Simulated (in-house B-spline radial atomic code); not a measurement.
# Er⁵⁸⁺: a test of the first knot

Aim: see how the result and the number of iterations for Er⁵⁸⁺ depend on the first knot.

Method: scalar-relativistic (spin-free one-electron X2C) AM05, spherical fractional occupations, Fermi nucleus, basis-set limit. Code: in-house B-spline radial atomic code version 1.

### 1 The atom as given

| Item | Value |
| --- | --- |
| element | erbium (Z = 68) |
| charge | +58 |
| electrons | 10 |
| configuration | [He] 2s2 2p6 |
| Hamiltonian | scalar-relativistic (X2C) |
| nucleus | Fermi, rms radius 5.252 fm |

Outer shells as boxes (Hund's rule):

[He] 2s2 2p6
```
[He] core
2s [↑↓]
2p [↑↓][↑↓][↑↓]
```

A run counts as converged when the orbital gradient is under the tolerance times 68 hartree (or under the basis's noise floor) and the energy moved by less than 1e-8 hartree times the root of its size. Energy differences under 3e-05 hartree are noise.

### 2 Reference run with standard settings

Input settings:

```ini
Z = 68
electrons = 10.0
configuration = [He] 2s2 2p6
hamiltonian = x2c
method = am05
spin_polarised = False
nucleus = fermi
rms_radius = 5.2516
mass_number = 166
atomic_mass = 165.930301067
speed_of_light = 137.035999084
knot_spacing = 0.22
spline_order = 8
gauss_points = 12
box_radius = 1.02
max_iterations = 70
damping = 0.5
damped_steps = 3
diis_vectors = 10
tolerance = 1e-08
start = Thomas-Fermi
```

Command:

```
$ python run_scf.py task.json out
```

One command runs all members of the session, one after another, from task.json.

From the run's result record (rounded, not every field):

```text
{
  "status": "converged",
  "scf [iteration, energy, orbital gradient]": [
    [1, -9150.80088935, 6.83],
    [2, -9171.5297855, 0.426],
    [3, -9171.59112216, 0.2],
    [4, -9171.60462519, 0.0936],
    [5, -9171.60841573, 0.0059],
    [6, -9171.60843065, 4.63e-06],
    [7, -9171.60843065, 4.21e-09]
  ],
  "energy [hartree]": {"total": -9171.60843065, "kinetic": 10378.7117639, "nuclear": -20168.1297121, "coulomb": 736.544956961, "xc": -118.735439333},
  "orbitals [hartree, bohr; first row names the columns]": [
    ["name", "occ", "eps", "<r>"],
    ["1s", 2.0, -2277.1157, 0.019613],
    ["2s", 2.0, -518.38455, 0.084292],
    ["2p", 6.0, -480.30968, 0.074646]
  ],
  "sum_r [bohr^k]": {"-1": 310.2715, "1": 0.6556861, "2": 0.05865813}
}
```

Wall time 0.18 s (1 thread, shared host).

### 3 First knot 1.47e-06

Settings: those of step 2 with these lines changed.

```diff
@@ -15,2 +15,3 @@
 box_radius = 1.02
+first_knot = 1.47e-06
 max_iterations = 70
```

From the record:

```text
{
  "status": "converged",
  "scf [iteration, energy, orbital gradient]": [
    [1, -9150.79907235, 6.91],
    [2, -9171.52977994, 0.43],
    [3, -9171.59112142, 0.201],
    [4, -9171.60462551, 0.0943],
    [5, -9171.60841634, 0.00593],
    [6, -9171.60843126, 4.55e-06],
    [7, -9171.60843126, 4.29e-09]
  ],
  "energy [hartree]": {"total": -9171.60843126, "kinetic": 10378.7117648, "nuclear": -20168.1297138, "coulomb": 736.544957046, "xc": -118.73543934},
  "orbitals [hartree, bohr; first row names the columns]": [
    ["name", "occ", "eps", "<r>"],
    ["1s", 2.0, -2277.1157, 0.019613],
    ["2s", 2.0, -518.38455, 0.084292],
    ["2p", 6.0, -480.30968, 0.074646]
  ],
  "sum_r [bohr^k]": {"-1": 310.2715, "1": 0.6556861, "2": 0.05865813},
  "energy_minus_base [hartree]": -6.14134478e-07
}
```

Wall time 0.06 s (1 thread, shared host).

energy_minus_base is the energy less that of the reference run.

### 4 First knot 1.47e-05

Settings: those of step 3 with these lines changed.

```diff
@@ -15,3 +15,3 @@
 box_radius = 1.02
-first_knot = 1.47e-06
+first_knot = 1.47e-05
 max_iterations = 70
```

From the record:

```text
{
  "status": "converged",
  "scf [iteration, energy, orbital gradient]": [
    [1, -9150.79846716, 6.8],
    [2, -9171.52977745, 0.441],
    [3, -9171.59112052, 0.207],
    [4, -9171.60462497, 0.0968],
    [5, -9171.6084159, 0.0061],
    [6, -9171.60843082, 4.59e-06],
    [7, -9171.60843082, 3.9e-09]
  ],
  "energy [hartree]": {"total": -9171.60843082, "kinetic": 10378.7117642, "nuclear": -20168.1297127, "coulomb": 736.544956983, "xc": -118.735439345},
  "orbitals [hartree, bohr; first row names the columns]": [
    ["name", "occ", "eps", "<r>"],
    ["1s", 2.0, -2277.1157, 0.019613],
    ["2s", 2.0, -518.38455, 0.084292],
    ["2p", 6.0, -480.30968, 0.074646]
  ],
  "sum_r [bohr^k]": {"-1": 310.2715, "1": 0.6556861, "2": 0.05865813},
  "energy_minus_base [hartree]": -1.72149157e-07
}
```

Wall time 0.05 s (1 thread, shared host).

### 5 First knot 0.000147

Settings: those of step 4 with these lines changed.

```diff
@@ -15,3 +15,3 @@
 box_radius = 1.02
-first_knot = 1.47e-05
+first_knot = 0.000147
 max_iterations = 70
```

From the record:

```text
{
  "status": "converged",
  "scf [iteration, energy, orbital gradient]": [
    [1, -9150.80004066, 6.88],
    [2, -9171.52977527, 0.426],
    [3, -9171.59111418, 0.2],
    [4, -9171.60461771, 0.0934],
    [5, -9171.60840838, 0.00587],
    [6, -9171.6084233, 4.59e-06],
    [7, -9171.6084233, 4.27e-09]
  ],
  "energy [hartree]": {"total": -9171.6084233, "kinetic": 10378.7117166, "nuclear": -20168.1296573, "coulomb": 736.544956604, "xc": -118.735439121},
  "orbitals [hartree, bohr; first row names the columns]": [
    ["name", "occ", "eps", "<r>"],
    ["1s", 2.0, -2277.1157, 0.019613],
    ["2s", 2.0, -518.38455, 0.084292],
    ["2p", 6.0, -480.30968, 0.074646]
  ],
  "sum_r [bohr^k]": {"-1": 310.2715, "1": 0.6556861, "2": 0.05865813},
  "energy_minus_base [hartree]": 7.34707646e-06
}
```

It took 0.04 s on 1 thread, shared host.

### 6 First knot 0.00147

Settings: those of step 5 with these lines changed.

```diff
@@ -15,3 +15,3 @@
 box_radius = 1.02
-first_knot = 0.000147
+first_knot = 0.00147
 max_iterations = 70
```

From the record:

```text
{
  "status": "converged",
  "scf [iteration, energy, orbital gradient]": [
    [1, -9151.26790586, 6.84],
    [2, -9171.99757882, 0.442],
    [3, -9172.05891762, 0.207],
    [4, -9172.07242113, 0.0969],
    [5, -9172.07621179, 0.0061],
    [6, -9172.07622672, 4.56e-06],
    [7, -9172.07622672, 3.95e-09]
  ],
  "energy [hartree]": {"total": -9172.07622672, "kinetic": 10381.7740887, "nuclear": -20171.6740895, "coulomb": 736.567151152, "xc": -118.743377074},
  "orbitals [hartree, bohr; first row names the columns]": [
    ["name", "occ", "eps", "<r>"],
    ["1s", 2.0, -2277.314, 0.019611],
    ["2s", 2.0, -518.41224, 0.084288],
    ["2p", 6.0, -480.30891, 0.074646]
  ],
  "sum_r [bohr^k]": {"-1": 310.3316, "1": 0.6556734, "2": 0.05865627},
  "energy_minus_base [hartree]": -0.467796068
}
```

Wall time 0.03 s (1 thread, shared host).

### 7 First knot 0.00441

Settings: those of step 6 with these lines changed.

```diff
@@ -15,3 +15,3 @@
 box_radius = 1.02
-first_knot = 0.00147
+first_knot = 0.00441
 max_iterations = 70
```

From the record:

```text
{
  "status": "converged",
  "scf [iteration, energy, orbital gradient]": [
    [1, -9151.76205269, 6.85],
    [2, -9172.490327, 0.442],
    [3, -9172.55166208, 0.207],
    [4, -9172.56516476, 0.0969],
    [5, -9172.56895519, 0.0061],
    [6, -9172.56897012, 4.55e-06],
    [7, -9172.56897012, 3.97e-09]
  ],
  "energy [hartree]": {"total": -9172.56897012, "kinetic": 10383.4004058, "nuclear": -20173.8115098, "coulomb": 736.590342877, "xc": -118.748208943},
  "orbitals [hartree, bohr; first row names the columns]": [
    ["name", "occ", "eps", "<r>"],
    ["1s", 2.0, -2277.5231, 0.019609],
    ["2s", 2.0, -518.44155, 0.084283],
    ["2p", 6.0, -480.30793, 0.074646]
  ],
  "sum_r [bohr^k]": {"-1": 310.3088, "1": 0.6556601, "2": 0.05865433},
  "energy_minus_base [hartree]": -0.960539467
}
```

Run time: 0.03 s. Hardware: 1 thread, shared host.

### 8 First knot 0.0147

Settings: those of step 7 with these lines changed.

```diff
@@ -15,3 +15,3 @@
 box_radius = 1.02
-first_knot = 0.00441
+first_knot = 0.0147
 max_iterations = 70
```

From the record:

```text
{
  "status": "converged",
  "scf [iteration, energy, orbital gradient]": [
    [1, -9149.52542503, 7.09],
    [2, -9170.2557357, 0.429],
    [3, -9170.3170774, 0.201],
    [4, -9170.33058154, 0.0943],
    [5, -9170.33437238, 0.00595],
    [6, -9170.33438731, 4.66e-06],
    [7, -9170.33438731, 4.25e-09]
  ],
  "energy [hartree]": {"total": -9170.33438731, "kinetic": 10361.0935847, "nuclear": -20149.2167674, "coulomb": 736.483304799, "xc": -118.69450945},
  "orbitals [hartree, bohr; first row names the columns]": [
    ["name", "occ", "eps", "<r>"],
    ["1s", 2.0, -2276.5819, 0.019619],
    ["2s", 2.0, -518.31316, 0.084304],
    ["2p", 6.0, -480.30935, 0.074646]
  ],
  "sum_r [bohr^k]": {"-1": 309.5246, "1": 0.6557224, "2": 0.05866348},
  "energy_minus_base [hartree]": 1.27404334
}
```

Wall time 0.03 s (1 thread, shared host).

### 9 First knot 0.0441

Settings: those of step 8 with these lines changed.

```diff
@@ -15,3 +15,3 @@
 box_radius = 1.02
-first_knot = 0.0147
+first_knot = 0.0441
 max_iterations = 70
```

From the record:

```text
{
  "status": "converged",
  "scf [iteration, energy, orbital gradient]": [
    [1, -9132.59370553, 14.2],
    [2, -9153.37881835, 0.647],
    [3, -9153.44036245, 0.305],
    [4, -9153.45391057, 0.144],
    [5, -9153.45771354, 0.00837],
    [6, -9153.45772852, 5.53e-06],
    [7, -9153.45772852, 7.75e-09]
  ],
  "energy [hartree]": {"total": -9153.45772852, "kinetic": 10234.3370339, "nuclear": -20005.1849865, "coulomb": 735.833427168, "xc": -118.443203134},
  "orbitals [hartree, bohr; first row names the columns]": [
    ["name", "occ", "eps", "<r>"],
    ["1s", 2.0, -2269.3428, 0.019688],
    ["2s", 2.0, -517.41778, 0.08445],
    ["2p", 6.0, -480.3098, 0.074649]
  ],
  "sum_r [bohr^k]": {"-1": 305.3401, "1": 0.6561689, "2": 0.05873064},
  "energy_minus_base [hartree]": 18.1507021
}
```

Wall time 0.02 s (1 thread, shared host).

### 10 Results

| run | outcome | iterations | energy less the reference (hartree) |
| --- | --- | --- | --- |
| reference | converged | 7 | 0 |
| first knot 1.47e-06 | converged | 7 | below noise |
| first knot 1.47e-05 | converged | 7 | below noise |
| first knot 0.000147 | converged | 7 | below noise |
| first knot 0.00147 | converged | 7 | -0.468 |
| first knot 0.00441 | converged | 7 | -0.961 |
| first knot 0.0147 | converged | 7 | +1.27 |
| first knot 0.0441 | converged | 7 | +18.2 |

What this shows: Of 7 changed inputs, 3 gave the reference energy within 3e-05 hartree and 4 converged to another value. The worst converged miss is +18.2 hartree (first knot 0.0441): the first knot lies too far out to describe the region near the nucleus.
